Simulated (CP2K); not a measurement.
# SnH2Cl2 (SMILES [Cl][SnH2][Cl]) at GFN2-xTB

What is the energy change on altering one bond length of SnH2Cl2 at GFN2-xTB? 

The calculation is run with CP2K 2026.2.

2 further runs of the same task are left out: 1 that didn't finish, 1 set aside as unsound or not needed.

### 1 The structure to begin with

SnH2Cl2 has 5 atoms, charge 0, and is taken as a singlet. As SMILES, `[Cl][SnH2][Cl]`. The shape is that of a PBE0-D4/def2-TZVP optimisation.

Bond lengths: Cl1–Sn2 2.316 Å, Sn2–Cl3 2.316 Å, Sn2–H4 1.695 Å, Sn2–H5 1.695 Å. Angles: Cl1–Sn2–Cl3 106.5°, Cl1–Sn2–H4 107.8°, Cl1–Sn2–H5 107.8°, Cl3–Sn2–H4 107.8°, Cl3–Sn2–H5 107.8°, H4–Sn2–H5 118.6°.

### 2 Energy and gradient at GFN2-xTB

The input, molecule.inp:

```
&global
  project_name molecule
  run_type ENERGY_FORCE
  print_level MEDIUM
&end

&force_eval
  method QS
  &dft
    &qs
      method XTB
      eps_default 1.0E-10
      &xtb
        gfn_type TBLITE
        &tblite
          method GFN2
        &end
        check_atomic_charges F
      &end
    &end
    &poisson
      periodic NONE
      poisson_solver ANALYTIC
    &end
    &scf
      scf_guess ATOMIC
      eps_scf 1.0E-06
      max_scf 150
      added_mos 4
      &diagonalization
        algorithm STANDARD
      &end
      &mixing
        method DIRECT_P_MIXING
        alpha 0.4
      &end
      &smear ON
        method FERMI_DIRAC
        electronic_temperature [K] 300
      &end
    &end
    &print
      &moments
        periodic F
        reference COM
        max_moment 1
      &end
      &mo ON
        energies T
        occupation_numbers T
        ndigits 6
        &each
          qs_scf 0
        &end
        add_last NUMERIC
      &end
      &hirshfeld OFF
      &end
    &end
  &end
  &subsys
    &cell
      abc 19.1 18.9 19
      periodic NONE
    &end
    &coord
      Cl    -1.795300    -0.326200     1.206500
      Sn     0.192400    -0.102900     0.038600
      Cl    -0.250400     1.295500    -1.753900
      H      0.602200    -1.626300    -0.582100
      H      1.301000     0.686300     1.049400
    &end
    &topology
      &center_coordinates
      &end
    &end
  &end
  &print
    &forces ON
    &end
  &end
&end
```

Command:

```sh
OMP_NUM_THREADS=1 cp2k.psmp -i molecule.inp -o molecule.out
```

What it wrote:

```text
CP2K| version string:                                       CP2K version 2026.2
[...]
 GLOBAL| Method name                                                        CP2K
[...]
 GLOBAL| Run type                                                   ENERGY_FORCE
[...]
                             - Atoms:                                          5
[...]
                             - Spherical basis functions:                     29
[...]
 Number of electrons:                                                         20
[...]
  *** SCF run converged in    26 steps ***
[...]
  Fermi energy:                                                -0.30986224455222
[...]
 TB_DIPOLE| Moment [Debye]          2.51019277      -1.21338997       0.64515015
 TB_DIPOLE| Derivative [a.u.]       0.00000000       0.00000000       0.00000000
[...]
 ENERGY| Total FORCE_EVAL ( QS ) energy [hartree]            -12.280534575852659
 FORCES| Atomic forces [hartree/bohr]
 FORCES|   Atom     x               y               z               |f|
 FORCES|      1  3.83617404E-03  7.75552863E-04 -2.74180419E-03   4.77861943E-03
 FORCES|      2 -1.00844748E-02  4.85523008E-03 -2.59856223E-03   1.14901008E-02
 FORCES|      3  4.03695234E-04 -2.82184049E-03  3.82741452E-03   4.77230086E-03
 FORCES|      4  2.98406547E-03 -1.18141336E-03  9.10840112E-04   3.33616756E-03
 FORCES|      5  2.86054005E-03 -1.62752909E-03  6.02111781E-04   3.34575536E-03
 FORCES| Sum     2.60208521E-17 -1.77809156E-17  1.45283091E-17
 FORCES| Total atomic force                                       3.47032775E-17
[...]
```

It took 0.44 s on 1 thread of Arm Neoverse N1, shared host; peak memory 0.14 GiB.

### 3 The distorted shape, same level

The input, qs.inp:

```
&GLOBAL
 PROJECT_NAME qs
 RUN_TYPE ENERGY_FORCE
 PRINT_LEVEL MEDIUM
&END

&FORCE_EVAL
 METHOD Quickstep
 &DFT
  # Quickstep
  &QS
   METHOD XTB
   EPS_DEFAULT 1.0E-10
   &XTB
    GFN_TYPE TBLITE
    &TBLITE
     METHOD GFN2
    &END
    CHECK_ATOMIC_CHARGES F
   &END
  &END
  &POISSON
   PERIODIC NONE
   POISSON_SOLVER ANALYTIC
  &END
  &SCF
   SCF_GUESS ATOMIC
   EPS_SCF 1.0E-06
   MAX_SCF 150
   ADDED_MOS 4
   &DIAGONALIZATION
    ALGORITHM STANDARD
   &END
   &MIXING
    METHOD DIRECT_P_MIXING
    ALPHA 0.4
   &END
   &SMEAR ON
    METHOD FERMI_DIRAC
    ELECTRONIC_TEMPERATURE [K] 300
   &END
  &END
  &PRINT
   &MOMENTS
    PERIODIC F
    REFERENCE COM
    MAX_MOMENT 1
   &END
   &MO ON
    ENERGIES T
    OCCUPATION_NUMBERS T
    NDIGITS 6
    &EACH
     QS_SCF 0
    &END
    ADD_LAST NUMERIC
   &END
   &HIRSHFELD OFF
   &END
  &END
 &END
 # structure
 &SUBSYS
  &CELL
   ABC 19.1 19.5 19
   PERIODIC NONE
  &END
  &COORD
   Cl    -1.938725     0.206973     1.423738
   Sn     0.048975     0.430273     0.255838
   Cl    -0.393825     1.828673    -1.536662
   H      0.602200    -1.626300    -0.582100
   H      1.157575     1.219473     1.266638
  &END
  &TOPOLOGY
   &CENTER_COORDINATES
   &END
  &END
 &END
 # extra output
 &PRINT
  &FORCES ON
  &END
 &END
&END
```

Command:

```sh
OMP_NUM_THREADS=1 cp2k.psmp qs.inp > qs.out
```

What it wrote:

```text
CP2K| version string:                                       CP2K version 2026.2
[...]
 GLOBAL| Method name                                                        CP2K
[...]
 GLOBAL| Run type                                                   ENERGY_FORCE
[...]
                             - Atoms:                                          5
[...]
                             - Spherical basis functions:                     29
[...]
 Number of electrons:                                                         20
[...]
  *** SCF run converged in    26 steps ***
[...]
  Fermi energy:                                                -0.37477888366898
[...]
 TB_DIPOLE| Moment [Debye]          2.20307902      -0.35574245       0.95470148
 TB_DIPOLE| Derivative [a.u.]       0.00000000       0.00000000       0.00000000
[...]
 ENERGY| Total FORCE_EVAL ( QS ) energy [hartree]            -12.258695368020184
 FORCES| Atomic forces [hartree/bohr]
 FORCES|   Atom     x               y               z               |f|
 FORCES|      1 -5.46290658E-04  9.14315495E-04  2.74682958E-04   1.09993501E-03
 FORCES|      2 -5.04739629E-03 -3.20313019E-02 -2.01761333E-02   3.81910574E-02
 FORCES|      3 -5.08915162E-04  9.59180044E-04  1.94907228E-04   1.10318168E-03
 FORCES|      4 -4.25779767E-03  2.67343778E-02  1.24242100E-02   2.97861846E-02
 FORCES|      5  1.03603998E-02  3.42342855E-03  7.28233306E-03   1.31183124E-02
 FORCES| Sum    -3.81639165E-17 -1.47451495E-17 -6.15826834E-17
 FORCES| Total atomic force                                       7.39346390E-17
[...]
```

It took 0.44 s on 1 thread of Arm Neoverse N1, shared host; peak memory 0.14 GiB.

### 4 Outcome

At GFN2-xTB:

```
                                                          quantity         value
                                         first shape: total energy  -12.28053 Eh
            first shape: dipole moment (from atomic charges alone)        2.86 D
                                          first shape: HOMO energy     -11.84 eV
                                          first shape: LUMO energy      -7.54 eV
                                        first shape: HOMO–LUMO gap       4.30 eV
                             first shape: largest force on an atom    0.591 eV/Å
                                     distorted shape: total energy  -12.25870 Eh
        distorted shape: dipole moment (from atomic charges alone)        2.43 D
                                      distorted shape: HOMO energy     -11.73 eV
                                      distorted shape: LUMO energy      -9.30 eV
                                    distorted shape: HOMO–LUMO gap       2.43 eV
                         distorted shape: largest force on an atom    1.964 eV/Å
energy change with the Sn2–H4 bond stretched from 1.695 to 2.289 Å      0.594 eV
```

With the Sn2–H4 bond stretched from 1.695 to 2.289 Å the energy rises by 0.59 eV (57.3 kJ/mol). The first shape isn't relaxed at this level, so the change isn't measured from a minimum. The largest force (first shape) is 0.59 eV/Å: the shape isn't a stationary point for this species at this level. The dipole (first shape) comes from point charges on the atoms alone, without atomic dipoles, so it is partial. The dipole (distorted shape) comes from point charges on the atoms alone, without atomic dipoles, so it is partial.
